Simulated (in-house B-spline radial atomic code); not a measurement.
**Rf⁴¹⁺: ionisation energy by several methods**

Aim: the ionisation energy of Rf⁴¹⁺ by several methods, each as the difference of two self-consistent energies (Rf⁴¹⁺ and the next ion, [Kr] 4d10 4f14 5s2).

The numbers are computed with in-house B-spline radial atomic code version 1 (scalar-relativistic (X2C), several functionals, spin-polarised; spherical all-electron atom at the radial basis limit), except any that are marked as measured or tabulated.

## 1. What is computed

- element: rutherfordium (Z = 104)
- charge: +41
- electrons: 63
- configuration: [Kr] 4d10 4f14 5s2 5p1
- nucleus: Fermi, rms radius 5.953 fm

Outer shells as boxes (Hund's rule):

[Kr] 4d10 4f14 5s2 5p1
```
[Kr] core
4d [↑↓][↑↓][↑↓][↑↓][↑↓]
4f [↑↓][↑↓][↑↓][↑↓][↑↓][↑↓][↑↓]
5s [↑↓]
5p [↑ ][  ][  ]
```

Where spins are not typed, each open shell is filled with up spins first.

The configuration is taken from the isoelectronic series, and need not be the lowest at this charge.

## 2. PW91

The run's settings:

```ini
Z = 104
electrons = 63.0
configuration = [Kr] 4d10 4f14 5s2 5p1
hamiltonian = x2c
method = pw91,pw91
spin_polarised = True
nucleus = fermi
rms_radius = 5.953235317554127
mass_number = 267
atomic_mass = 267.121787
speed_of_light = 137.035999084
```

The program writes no log. Results of the run, from its result record (rounded, main fields):

```text
status: converged
scf [iteration, energy, orbital gradient]:
  - [1, -37411.0688837, 9.46]
  - [2, -37615.8826773, 3.33]
  - [3, -37653.4339756, 1.01]
  - [4, -37657.2409896, 0.319]
  - [5, -37657.5313579, 0.126]
  - [6, -37657.6017145, 0.00334]
  - [7, -37657.6017471, 4.53e-05]
  - [8, -37657.6017471, 1.83e-06]
  - [9, -37657.6017471, 1.9e-08]
energy [hartree]: {"total": -37657.6017471, "kinetic": 50290.3492231, "nuclear": -97536.8004052, "coulomb": 10148.7659224, "xc": -559.916487439}
orbitals [hartree, bohr; first row names the columns]:
  - ["name", "occ", "eps", "<r>", "<r^2>", "<1/r>", "r_max"]
  - ["1s up", 1.0, -5817.1277, 0.01022, 0.00015548, 188.91, 0.0052137]
  - ["1s down", 1.0, -5817.108, 0.01022, 0.00015548, 188.91, 0.0052137]
  - ["2s up", 1.0, -1185.8279, 0.045926, 0.0025794, 46.33, 0.039202]
  - ["2s down", 1.0, -1185.8176, 0.045926, 0.0025794, 46.33, 0.039202]
  - ["2p up", 3.0, -957.66193, 0.044662, 0.0024709, 29.445, 0.034087]
  - ["2p down", 3.0, -957.64618, 0.044663, 0.0024709, 29.445, 0.034088]
  - ["3s up", 1.0, -349.63088, 0.12109, 0.016965, 15.91, 0.11298]
  - ["3s down", 1.0, -349.61898, 0.1211, 0.016965, 15.909, 0.11298]
  - ["3p up", 3.0, -287.63192, 0.12751, 0.019005, 11.525, 0.11797]
  - ["3p down", 3.0, -287.61906, 0.12751, 0.019005, 11.525, 0.11797]
  - ["3d up", 5.0, -239.29222, 0.11815, 0.016304, 10.132, 0.097596]
  - ["3d down", 5.0, -239.28, 0.11815, 0.016304, 10.132, 0.097598]
  - ["4s up", 1.0, -131.80489, 0.25855, 0.075636, 6.6971, 0.24942]
  - ["4s down", 1.0, -131.78408, 0.25853, 0.075621, 6.6973, 0.24943]
  - ["4p up", 3.0, -111.22249, 0.28106, 0.0898, 5.2095, 0.2703]
  - ["4p down", 3.0, -111.19894, 0.281, 0.089752, 5.2104, 0.27031]
  - ["4d up", 5.0, -92.843508, 0.2898, 0.096382, 4.5962, 0.27321]
  - ["4d down", 5.0, -92.816525, 0.28967, 0.096289, 4.5978, 0.2732]
  - ["4f up", 7.0, -75.811358, 0.27437, 0.086373, 4.2518, 0.22988]
  - ["4f down", 7.0, -75.785385, 0.2742, 0.08625, 4.2536, 0.22986]
  - ["5s up", 1.0, -65.708748, 0.48527, 0.26284, 3.2908, 0.48439]
  - ["5s down", 1.0, -65.58656, 0.48507, 0.26268, 3.2943, 0.48398]
  - ["5p up", 1.0, -57.816216, 0.52806, 0.31212, 2.7241, 0.52956]
sum_r [bohr^k]: {"-1": 1008.916, "1": 13.00797, "2": 4.030566}
radius_at_0.001 [bohr]: 1.13
radius_enclosing [bohr]: {"0.5": 0.1838, "0.9": 0.394, "0.99": 0.6324}
slater [hartree]:
  F0(5s up,5s up): 1.8447
  F0(5s up,5s down): 1.8451
  F0(5s up,5p up): 1.7626
  G1(5s up,5p up): 1.1503
  F0(5s down,5s down): 1.8455
  F0(5s down,5p up): 1.7629
  F0(5p up,5p up): 1.695
  F2(5p up,5p up): 0.90244
ionisation_energy [hartree]: 58.5791056
```

Run time: 0.32 s. Hardware: 1 thread, shared host.

The run also solves the next ion with the same method; the record keeps the difference, ionisation_energy. radius_at_0.001 is where the density falls to 0.001 electrons per bohr³.

Radial density 4πr²n(r) and radial functions P(r) = rR(r):

| r (bohr) | 4πr²n | 5s down | 5p up |
| --- | --- | --- | --- |
| 0.00111 | 81.89 | 0.3869 | 0.0211 |
| 0.00164 | 110.4 | 0.4415 | 0.0353 |
| 0.00243 | 141.0 | 0.4837 | 0.0595 |
| 0.00359 | 166.3 | 0.4943 | 0.0996 |
| 0.00530 | 175.7 | 0.4462 | 0.1646 |
| 0.00784 | 162.4 | 0.3046 | 0.2639 |
| 0.0116 | 138.5 | 0.0461 | 0.3981 |
| 0.0171 | 141.7 | -0.2934 | 0.5363 |
| 0.0253 | 188.5 | -0.5664 | 0.5870 |
| 0.0373 | 210.1 | -0.4844 | 0.3861 |
| 0.0551 | 168.5 | 0.1250 | -0.1640 |
| 0.0815 | 187.4 | 0.7769 | -0.7313 |
| 0.120 | 190.1 | 0.3692 | -0.4726 |
| 0.178 | 131.0 | -0.9238 | 0.7151 |
| 0.263 | 145.7 | -0.6248 | 0.8651 |
| 0.388 | 63.72 | 1.3327 | -0.8875 |
| 0.573 | 12.28 | 1.5587 | -1.6577 |
| 0.847 | 0.7234 | 0.4042 | -0.5953 |
| 1.25 | 0.002654 | 0.0198 | -0.0431 |
| 1.85 | 1.184e-07 | 0.0001 | -0.0003 |

On the record's full grid the radial density has clear maxima near r = 0.0053, 0.037, 0.099, 0.26 bohr.

X-ray form factor of the spherical density:

| sinθ/λ (1/Å) | f (electrons) |
| --- | --- |
| 0 | 63.000 |
| 0.1 | 62.704 |
| 0.2 | 61.830 |
| 0.3 | 60.419 |
| 0.4 | 58.534 |
| 0.6 | 53.669 |
| 0.8 | 47.955 |
| 1 | 42.068 |
| 1.4 | 31.589 |
| 1.8 | 23.988 |
| 2.5 | 16.688 |
| 4 | 10.798 |
| 6 | 6.289 |

## 3. AM05

The settings differ from step 2 so:

```diff
@@ -4,3 +4,3 @@
 hamiltonian = x2c
-method = pw91,pw91
+method = am05
 spin_polarised = True
```

From the record:

```text
status: converged
scf [iteration, energy, orbital gradient]:
  - [1, -37388.3679951, 9.55]
  - [2, -37592.6372842, 3.44]
  - [3, -37630.6365969, 1.02]
  - [4, -37634.4753664, 0.324]
  - [5, -37634.7663073, 0.127]
  - [6, -37634.8373397, 0.00343]
  - [7, -37634.8373718, 4.65e-05]
  - [8, -37634.8373718, 1.87e-06]
  - [9, -37634.8373718, 1.59e-08]
energy [hartree]: {"total": -37634.8373718, "kinetic": 50231.7554349, "nuclear": -97476.4207697, "coulomb": 10146.753899, "xc": -536.925935928}
orbitals [hartree, bohr; first row names the columns]:
  - ["name", "occ", "eps", "<r>"]
  - ["1s up", 1.0, -5811.7885, 0.010229]
  - ["1s down", 1.0, -5811.7677, 0.010229]
  - ["2s up", 1.0, -1184.8574, 0.045958]
  - ["2s down", 1.0, -1184.8456, 0.045958]
  - ["2p up", 3.0, -957.32345, 0.044677]
  - ["2p down", 3.0, -957.30644, 0.044677]
  - ["3s up", 1.0, -349.36003, 0.12118]
  - ["3s down", 1.0, -349.34738, 0.12118]
  - ["3p up", 3.0, -287.53233, 0.12756]
  - ["3p down", 3.0, -287.5186, 0.12756]
  - ["3d up", 5.0, -239.26084, 0.11817]
  - ["3d down", 5.0, -239.24803, 0.11817]
  - ["4s up", 1.0, -131.6964, 0.25868]
  - ["4s down", 1.0, -131.67783, 0.25866]
  - ["4p up", 3.0, -111.16042, 0.28119]
  - ["4p down", 3.0, -111.13889, 0.28112]
  - ["4d up", 5.0, -92.815492, 0.28987]
  - ["4d down", 5.0, -92.79022, 0.28974]
  - ["4f up", 7.0, -75.805151, 0.27437]
  - ["4f down", 7.0, -75.780126, 0.27418]
  - ["5s up", 1.0, -65.695922, 0.48513]
  - ["5s down", 1.0, -65.557273, 0.48466]
  - ["5p up", 1.0, -57.803317, 0.52758]
sum_r [bohr^k]: {"-1": 1008.182, "1": 13.00935, "2": 4.03084}
ionisation_energy [hartree]: 58.5548557
```

Wall time 0.3 s (1 thread, shared host).

## 4. LDA (VWN5)

The settings differ from step 3 so:

```diff
@@ -4,3 +4,3 @@
 hamiltonian = x2c
-method = am05
+method = lda,vwn
 spin_polarised = True
```

From the record:

```text
status: converged
scf [iteration, energy, orbital gradient]:
  - [1, -37385.7816474, 9.56]
  - [2, -37589.8459257, 3.44]
  - [3, -37628.0653144, 1.02]
  - [4, -37631.9157819, 0.321]
  - [5, -37632.2053785, 0.127]
  - [6, -37632.2767995, 0.00347]
  - [7, -37632.2768312, 4.37e-05]
  - [8, -37632.2768312, 1.9e-06]
  - [9, -37632.2768312, 1.92e-08]
energy [hartree]: {"total": -37632.2768312, "kinetic": 50219.4685584, "nuclear": -97463.8755557, "coulomb": 10146.4596903, "xc": -534.329524226}
orbitals [hartree, bohr; first row names the columns]:
  - ["name", "occ", "eps", "<r>"]
  - ["1s up", 1.0, -5811.3865, 0.01023]
  - ["1s down", 1.0, -5811.3654, 0.01023]
  - ["2s up", 1.0, -1184.7362, 0.045964]
  - ["2s down", 1.0, -1184.724, 0.045964]
  - ["2p up", 3.0, -957.39636, 0.044675]
  - ["2p down", 3.0, -957.37962, 0.044675]
  - ["3s up", 1.0, -349.33037, 0.12119]
  - ["3s down", 1.0, -349.31757, 0.12119]
  - ["3p up", 3.0, -287.55573, 0.12756]
  - ["3p down", 3.0, -287.54198, 0.12756]
  - ["3d up", 5.0, -239.27902, 0.11817]
  - ["3d down", 5.0, -239.26613, 0.11817]
  - ["4s up", 1.0, -131.68341, 0.25869]
  - ["4s down", 1.0, -131.66332, 0.25867]
  - ["4p up", 3.0, -111.16118, 0.28119]
  - ["4p down", 3.0, -111.138, 0.28113]
  - ["4d up", 5.0, -92.817564, 0.28989]
  - ["4d down", 5.0, -92.79126, 0.28977]
  - ["4f up", 7.0, -75.810996, 0.27437]
  - ["4f down", 7.0, -75.785655, 0.27422]
  - ["5s up", 1.0, -65.724657, 0.48532]
  - ["5s down", 1.0, -65.607677, 0.48491]
  - ["5p up", 1.0, -57.842407, 0.52774]
sum_r [bohr^k]: {"-1": 1008.009, "1": 13.01054, "2": 4.032051}
ionisation_energy [hartree]: 58.6050275
```

Wall time 0.28 s (1 thread, shared host).

## 5. LDA (PW92)

The settings differ from step 4 so:

```diff
@@ -4,3 +4,3 @@
 hamiltonian = x2c
-method = lda,vwn
+method = lda,pw
 spin_polarised = True
```

From the record:

```text
status: converged
scf [iteration, energy, orbital gradient]:
  - [1, -37385.7544979, 9.56]
  - [2, -37589.8196009, 3.44]
  - [3, -37628.0390111, 1.02]
  - [4, -37631.8894876, 0.321]
  - [5, -37632.1790854, 0.127]
  - [6, -37632.2505065, 0.00347]
  - [7, -37632.2505383, 4.37e-05]
  - [8, -37632.2505383, 1.9e-06]
  - [9, -37632.2505383, 1.92e-08]
energy [hartree]: {"total": -37632.2505383, "kinetic": 50219.476561, "nuclear": -97463.886055, "coulomb": 10146.4622847, "xc": -534.303329032}
orbitals [hartree, bohr; first row names the columns]:
  - ["name", "occ", "eps", "<r>"]
  - ["1s up", 1.0, -5811.3863, 0.01023]
  - ["1s down", 1.0, -5811.3652, 0.01023]
  - ["2s up", 1.0, -1184.7359, 0.045964]
  - ["2s down", 1.0, -1184.7237, 0.045964]
  - ["2p up", 3.0, -957.39606, 0.044675]
  - ["2p down", 3.0, -957.37931, 0.044675]
  - ["3s up", 1.0, -349.32998, 0.12119]
  - ["3s down", 1.0, -349.31717, 0.12119]
  - ["3p up", 3.0, -287.55533, 0.12756]
  - ["3p down", 3.0, -287.54158, 0.12756]
  - ["3d up", 5.0, -239.27863, 0.11817]
  - ["3d down", 5.0, -239.26573, 0.11817]
  - ["4s up", 1.0, -131.68295, 0.25869]
  - ["4s down", 1.0, -131.66286, 0.25867]
  - ["4p up", 3.0, -111.16071, 0.28119]
  - ["4p down", 3.0, -111.13752, 0.28113]
  - ["4d up", 5.0, -92.817093, 0.28989]
  - ["4d down", 5.0, -92.790786, 0.28977]
  - ["4f up", 7.0, -75.810527, 0.27437]
  - ["4f down", 7.0, -75.785183, 0.27422]
  - ["5s up", 1.0, -65.724139, 0.48532]
  - ["5s down", 1.0, -65.607217, 0.48491]
  - ["5p up", 1.0, -57.841889, 0.52774]
sum_r [bohr^k]: {"-1": 1008.009, "1": 13.01054, "2": 4.03205}
ionisation_energy [hartree]: 58.6045239
```

It took 0.27 s on 1 thread, shared host.

## 6. The ladder

| method | rung | total energy (hartree) | ΔSCF (eV) | −ε highest (eV) |
| --- | --- | --- | --- | --- |
| LDA (VWN5) | LDA | -37632.2768 | 1594.72 | 1573.97 (5p up) |
| LDA (PW92) | LDA | -37632.2505 | 1594.71 | 1573.96 (5p up) |
| PW91 | GGA | -37657.6017 | 1594.02 | 1573.26 (5p up) |
| AM05 | GGA | -37634.8374 | 1593.36 | 1572.91 (5p up) |

For the ionisation energy the methods span 1.37 eV, from AM05 (1593.36 eV) to LDA (VWN5) (1594.72 eV), which is 0.086 % of the mean. No tabulated value is at hand. Relativistic terms that a run leaves out are large in so heavy an atom.

Members of this set that are not shown: 3 used exact exchange with fractional occupations of an open shell, which is unsound here.

What each method cost (CPU seconds, one thread, shared host; runs marked * also made radial tables):

| method | CPU time |
| --- | --- |
| LDA (PW92) | 0.27 s |
| LDA (VWN5) | 0.28 s |
| AM05 | 0.3 s |
| PW91* | 0.32 s |
